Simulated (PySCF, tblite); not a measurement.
# C2Br2F4Si: geometry, infrared bands and NMR shifts

Aim: predict the infrared bands and NMR shifts of C2Br2F4Si (`FC(F)=C(F)[Si](F)(Br)Br`).

Computed with tblite 0.8.0 and PySCF 2.14.0, with density-fitted response routines of our own, on a single molecule in the gas phase. Atoms count from 0, in the outputs and in this text.

## (1) The molecule as given

9 atoms, charge 0, multiplicity 1; geometry from: force field or distance geometry start.

Bonds of the start (Å): F0–C1 1.38, C1–F2 1.34, C1–C3 1.34, C3–F4 1.35, C3–Si5 1.84, Si5–F6 1.68, Si5–Br7 2.29, Si5–Br8 2.26.

## (2) Geometry optimisation with GFN2-xTB

Job settings and geometry (Å):

```
{"job": {"kind": "relax", "xc": "GFN2-xTB", "basis": "xTB"}, "charge": 0, "multiplicity": 1}
F     -1.114400    -1.704400    -0.775100
C     -1.497200    -0.427700    -0.400100
F     -2.774100    -0.026900    -0.497800
C     -0.602800     0.434400     0.089100
F     -1.035100     1.659500     0.463800
Si     1.178000     0.020100     0.305800
F      1.396400    -0.890500     1.702700
Br     2.427700     1.914200     0.615300
Br     2.035000    -0.972600    -1.529000
```

Started as:

```bash
> OMP_NUM_THREADS=1 python probes_run.py task.json out
```

One launch serves the whole session: the jobs run in the order shown.

Log:

```text
step      E/eV     max force
  0    -903.04814    2.546
  1    -903.29721    1.377
  2    -903.45761    1.166
  3    -903.50116    0.650
  4    -903.52271    0.291
  5    -903.52841    0.291
  6    -903.53865    0.333
  7    -903.54242    0.266
  8    -903.54547    0.168
  9    -903.54798    0.126
 10    -903.55001    0.149
 11    -903.55143    0.137
 12    -903.55233    0.081
 13    -903.55291    0.072
 14    -903.55356    0.091
 15    -903.55438    0.097
 16    -903.55513    0.083
 17    -903.55550    0.039
 18    -903.55562    0.039
 19    -903.55573    0.042
 20    -903.55595    0.054
 21    -903.55632    0.075
 22    -903.55676    0.072
 23    -903.55706    0.047
 24    -903.55720    0.039
 25    -903.55731    0.045
 26    -903.55751    0.056
 27    -903.55779    0.060
 28    -903.55807    0.047
 29    -903.55826    0.043
 30    -903.55844    0.041
 31    -903.55873    0.055
 32    -903.55926    0.089
 33    -903.56001    0.104
 34    -903.56074    0.079
 35    -903.56124    0.064
 36    -903.56159    0.071
 37    -903.56204    0.085
 38    -903.56266    0.085
 39    -903.56327    0.070
 40    -903.56382    0.084
 41    -903.56454    0.077
 42    -903.56554    0.104
 43    -903.56666    0.122
 44    -903.56709    0.160
 45    -903.56802    0.060
 46    -903.56842    0.051
 47    -903.56943    0.069
 48    -903.57029    0.089
 49    -903.57172    0.084
 50    -903.57310    0.096
 51    -903.57354    0.062
 52    -903.57399    0.098
 53    -903.57418    0.043
 54    -903.57432    0.019
 55    -903.57442    0.027
 56    -903.57449    0.024
 57    -903.57452    0.014
 58    -903.57455    0.013
 59    -903.57458    0.011
 60    -903.57462    0.014
 61    -903.57464    0.012
 62    -903.57467    0.015
 63    -903.57471    0.022
 64    -903.57477    0.027
 65    -903.57486    0.026
 66    -903.57494    0.019
 67    -903.57497    0.012
 68    -903.57498    0.012
 69    -903.57499    0.011
 70    -903.57501    0.015
 71    -903.57505    0.021
 72    -903.57509    0.019
 73    -903.57511    0.011
 74    -903.57512    0.004
```

Step by step: (not every step is listed)

```
step  energy from step 0 (eV)  largest force (eV/Å)
   0                   0.0000                2.5461
   1                  -0.2491                1.3774
   2                  -0.4095                1.1659
   3                  -0.4530                0.6502
   4                  -0.4746                0.2909
   5                  -0.4803                0.2910
   6                  -0.4905                0.3330
   7                  -0.4943                0.2665
   8                  -0.4973                0.1677
  14                  -0.5054                0.0910
  20                  -0.5078                0.0537
  26                  -0.5094                0.0558
  32                  -0.5111                0.0888
  38                  -0.5145                0.0851
  44                  -0.5190                0.1595
  50                  -0.5250                0.0955
  56                  -0.5263                0.0242
  62                  -0.5265                0.0153
  68                  -0.5268                0.0118
  69                  -0.5268                0.0112
  70                  -0.5269                0.0151
  71                  -0.5269                0.0206
  72                  -0.5270                0.0193
  73                  -0.5270                0.0108
  74                  -0.5270                0.0037
```

Distances of close pairs at the start and the end, largest changes first:

```
   bond  before (Å)  after (Å)  change (Å)
Si5–Br7       2.290      2.177      -0.113
 Si5–F6       1.682      1.594      -0.088
Si5–Br8       2.255      2.182      -0.073
  F0–C1       1.385      1.323      -0.062
 C3–Si5       1.841      1.881      +0.040
  C1–F2       1.342      1.315      -0.027
  C3–F4       1.352      1.344      -0.008
  C1–C3       1.335      1.327      -0.008
```

The next job starts from the end point, and lists it.

## (3) Vibrational analysis with GFN2-xTB

Job settings and geometry (Å):

```
{"job": {"kind": "ir", "xc": "GFN2-xTB", "basis": "xTB"}, "charge": 0, "multiplicity": 1}
F     -1.224772    -1.701371    -0.244298
C     -1.510196    -0.409666    -0.227448
F     -2.796378    -0.204078    -0.405154
C     -0.568281     0.508459    -0.050301
F     -0.911690     1.807738    -0.058681
Si     1.240834     0.066896     0.215810
F      1.262746    -1.111314     1.288686
Br     2.338446     1.750512     1.052707
Br     2.182853    -0.701183    -1.596500
```

Log:

```text
mode    cm-1     km/mol
  1      17.6      0.11
  2      58.6      1.85
  3      80.4      4.15
  4      87.9      6.22
  5     130.4      3.79
  6     153.4     10.39
  7     175.7     54.34
  8     189.1     35.02
  9     259.1     14.02
 10     313.6      7.87
 11     361.1      1.86
 12     450.0     33.75
 13     489.9    107.60
 14     502.6     37.76
 15     540.8    100.48
 16     651.9     49.15
 17     866.5    189.03
 18    1030.1     73.79
 19    1186.9    161.22
 20    1218.0    223.04
 21    1729.6    310.90
```

Which atoms move in the most intense modes:

```
cm⁻¹  km/mol                                atoms
 176    54.3          F6 47 %, Br8 14 %, Br7 13 %
 490   107.6  Si5 48 %, C1 12 %, F0 11 %, F2 11 %
 541   100.5                             Si5 79 %
 866   189.0                    F6 56 %, Si5 43 %
1030    73.8   C3 41 %, F2 25 %, C1 15 %, F0 13 %
1187   161.2                     C3 64 %, F4 24 %
1218   223.0            C1 69 %, F0 13 %, F2 10 %
1730   310.9                     C1 56 %, C3 41 %
```

## (4) Shielding tensors: PBE0/pcSseg-1

Settings changed since step 3:

```diff
@@ -1,2 +1,2 @@
-{"job": {"kind": "ir", "xc": "GFN2-xTB", "basis": "xTB"}, "charge": 0, "multiplicity": 1}
+{"job": {"kind": "nmr", "xc": "PBE0", "basis": "pcSseg-1"}, "charge": 0, "multiplicity": 1}
 F     -1.224772    -1.701371    -0.244298
```

Method: GIAO PBE0/pcSseg-1 NMR shielding, non-relativistic, gas phase.

Log:

```text
coarse grid: 52640 points
cycle   1  E = -5911.5702195792  dE = -9.134e-01  |g| = 1.313e+00  |ddm| = 3.332e+00
cycle   2  E = -5911.3754602666  dE =  1.948e-01  |g| = 1.527e+00  |ddm| = 1.601e+00
cycle   3  E = -5911.7131888795  dE = -3.377e-01  |g| = 3.469e-01  |ddm| = 1.188e+00
cycle   4  E = -5911.7300751332  dE = -1.689e-02  |g| = 6.253e-02  |ddm| = 2.142e-01
cycle   5  E = -5911.7304229362  dE = -3.478e-04  |g| = 1.984e-02  |ddm| = 4.550e-02
cycle   6  E = -5911.7304843742  dE = -6.144e-05  |g| = 4.425e-03  |ddm| = 1.318e-02
cycle   7  E = -5911.7304866787  dE = -2.304e-06  |g| = 1.190e-03  |ddm| = 3.981e-03
final grid: 106912 points
cycle   8  E = -5911.7305200908  dE =  1.865e-07  |g| = 1.675e-03  |ddm| = 2.473e-03
cycle   9  E = -5911.7305194760  dE =  6.148e-07  |g| = 2.505e-03  |ddm| = 3.271e-03
cycle  10  E = -5911.7305206283  dE = -1.152e-06  |g| = 1.777e-04  |ddm| = 1.934e-03
cycle  11  E = -5911.7305206338  dE = -5.452e-09  |g| = 3.003e-05  |ddm| = 1.441e-04
cycle  12  E = -5911.7305206340  dE = -2.074e-10  |g| = 8.796e-06  |ddm| = 2.917e-05
converged SCF energy = -5911.7305206340

GIAO shielding tensors (ppm)
atom      isotropic    diamagn.    paramagn.     s11        s22        s33       span
  0 F      278.414     473.472    -195.058    256.385    267.776    311.080     54.695
  1 C       13.143     249.158    -236.015    -61.322     44.485     56.267    117.589
  2 F      250.270     469.746    -219.476    200.538    266.264    284.009     83.471
  3 C       51.042     256.267    -205.225     16.372     46.666     90.089     73.716
  4 F      385.785     469.786     -84.001    304.853    403.180    449.322    144.470
  5 Si     334.857     874.646    -539.789    297.894    342.079    364.598     66.704
  6 F      276.871     468.219    -191.348    233.940    266.458    330.215     96.275
  7 Br    2418.418    3124.170    -705.752   2116.126   2323.024   2816.104    699.978
  8 Br    2368.086    3124.434    -756.347   2099.044   2193.685   2811.529    712.485
```

Wall time 88 s (1 thread of Arm Neoverse N1, shared host); peak memory 0.9 GiB.

Shifts follow as δ = σ(reference) − σ, with reference shieldings (ppm) from runs at the same level and on the same kind of geometry: 13C TMS 186.9, 29Si TMS 349.2, 19F CFCl3 170.9, 79Br HBr 2622. The references are single molecules in the gas phase, so shifts against H2O, NH3, PH3, H3PO4 or CFCl3 are not on the usual liquid scales and can be off by tens of ppm. Atoms listed in one row are averaged.

```
   atoms                      environment  σ (ppm)  δ (ppm)  δ scaled to CDCl3
      C1  fully substituted alkene carbon     13.1    173.8              167.7
      C3  fully substituted alkene carbon     51.0    135.9              130.7
      F2                 vinylic fluorine    250.3    -79.3                  –
      F6            fluorine bonded to Si    276.9   -105.9                  –
      F0                 vinylic fluorine    278.4   -107.5                  –
      F4                 vinylic fluorine    385.8   -214.8                  –
     Si5     silicon bonded to C, 2 Br, F    334.9     14.3                  –
Br7, Br8             bromine bonded to Si     2393      229                  –
```

The scaled column applies a straight-line fit of computed shieldings to shifts measured in CDCl3, with any fitted terms for Cl, Br or S neighbours, and one for carbons that bear F (root-mean-square error 0.16 ppm for H, 1.9 ppm for C).

The run also stored atomic charges by several schemes (e):

```
   atoms  Mulliken    IAO  Hirshfeld  ESP fit
      F0     -0.22  -0.23      -0.04    -0.10
      C1      0.59   0.55       0.17     0.31
      F2     -0.21  -0.21      -0.05    -0.10
      C3     -0.17  -0.13      -0.07     0.12
      F4     -0.26  -0.25      -0.08    -0.15
     Si5      1.23   1.17       0.37    -0.06
      F6     -0.37  -0.52      -0.19    -0.09
Br7, Br8     -0.29  -0.19      -0.06     0.04
```

Mayer bond orders: F0–C1 1.01, C1–F2 1.06, C1–C3 1.70, C3–F4 0.92, C3–Si5 0.85, Si5–F6 1.00, Si5–Br7 1.01, Si5–Br8 1.01.

The fields below are evaluated on a grid from the run's orbitals.

Frontier orbitals at PBE0/pcSseg-1, with the share of their density that lies nearest to each atom:

```
orbital  energy (eV)                     lies on
   HOMO        -8.16   C3 35 %; C1 26 %; F4 14 %
   LUMO        -1.21  C1 23 %; Si5 23 %; C3 17 %
```

ELF in a plane through or near 6 of the atoms.

Ten even steps from ' ' (0.00) to '@' (0.95):
```
                                                        
                                                        
              ....                                      
        ..--==++**++--    ..::::::..                    
      ..==##%%%%%%##++    ++**##**--..                  
    ..==##%%****%%%%**  ..**%%@@%%++::                  
    ::++%%++--++--%%**    ==##%%##--    ..::..          
  ..--**%%====**::##**....--==**--    ..****==..        
    --**%%%%##++%%%%==::%%@@--::##**--**%%%%%%--        
    ..==**########..======@@##--@@::::%%==**%%==        
      ..::::::----::##%%..%%**==++@@++**%%@@%%==        
              ..::  ......::..  --##**::..==++::        
              ..::::--::..    ==%%++####..              
            ..::......        **@@%%%%%%++              
            ::--::..          --**####**--              
            ..::--::..          ::::::..                
                ......                                  
                                                        
                                                        
                                                        
```
The map spans 10.8 Å across and 9.0 Å up, centred on the molecule. Atoms in the plane (x, y in Å): F0 (1.5, -1.4), C1 (1.6, -0.1), F2 (2.8, 0.3), C3 (0.5, 0.6), Si5 (-1.2, -0.1), Br7 (-2.7, 1.4).

On the surface of density 0.002 e/bohr³ the electrostatic potential runs from -0.61 V near F6 to 1.37 V near Si5.

## (5) Summary of results

```
                                                                quantity                              value
                               strongest single infrared mode (GFN2-xTB)              1730 cm⁻¹, 311 km/mol
                                            zero-point energy (GFN2-xTB)                      15.0 kcal/mol
                                  13C shifts against TMS (PBE0/pcSseg-1)                   173.8, 135.9 ppm
                                19F shifts against CFCl3 (PBE0/pcSseg-1)  -79.3, -105.9, -107.5, -214.8 ppm
                                 29Si shifts against TMS (PBE0/pcSseg-1)                           14.3 ppm
79Br shifts against HBr (PBE0/pcSseg-1, means over atoms taken as alike)                            229 ppm
                                   surface potential, least and greatest                 -0.61 V and 1.37 V
```

In words: The optimisation took 74 steps and gained 0.527 eV; among the close pairs (by a distance rule), Si5–Br7 changed most, from 2.290 to 2.177 Å. No mode is imaginary among the 21: a minimum at this level. The strongest single mode, at 1730 cm⁻¹, moves mainly C1 and C3. GFN2-xTB is a fitted tight-binding method: band positions and strengths are rough. Its intensities can rank the bands wrongly. At PBE0/pcSseg-1: The largest span, 706 ppm, is at Br7, Br8, where the paramagnetic term is -731 ppm. At PBE0/pcSseg-1, counted by nearest atom on the grid, the HOMO lies on C3 35 %; C1 26 %, the LUMO on C1 23 %; Si5 23 %. Spin-orbit coupling is left out, which matters for shieldings and couplings at and beside the heavy atoms.
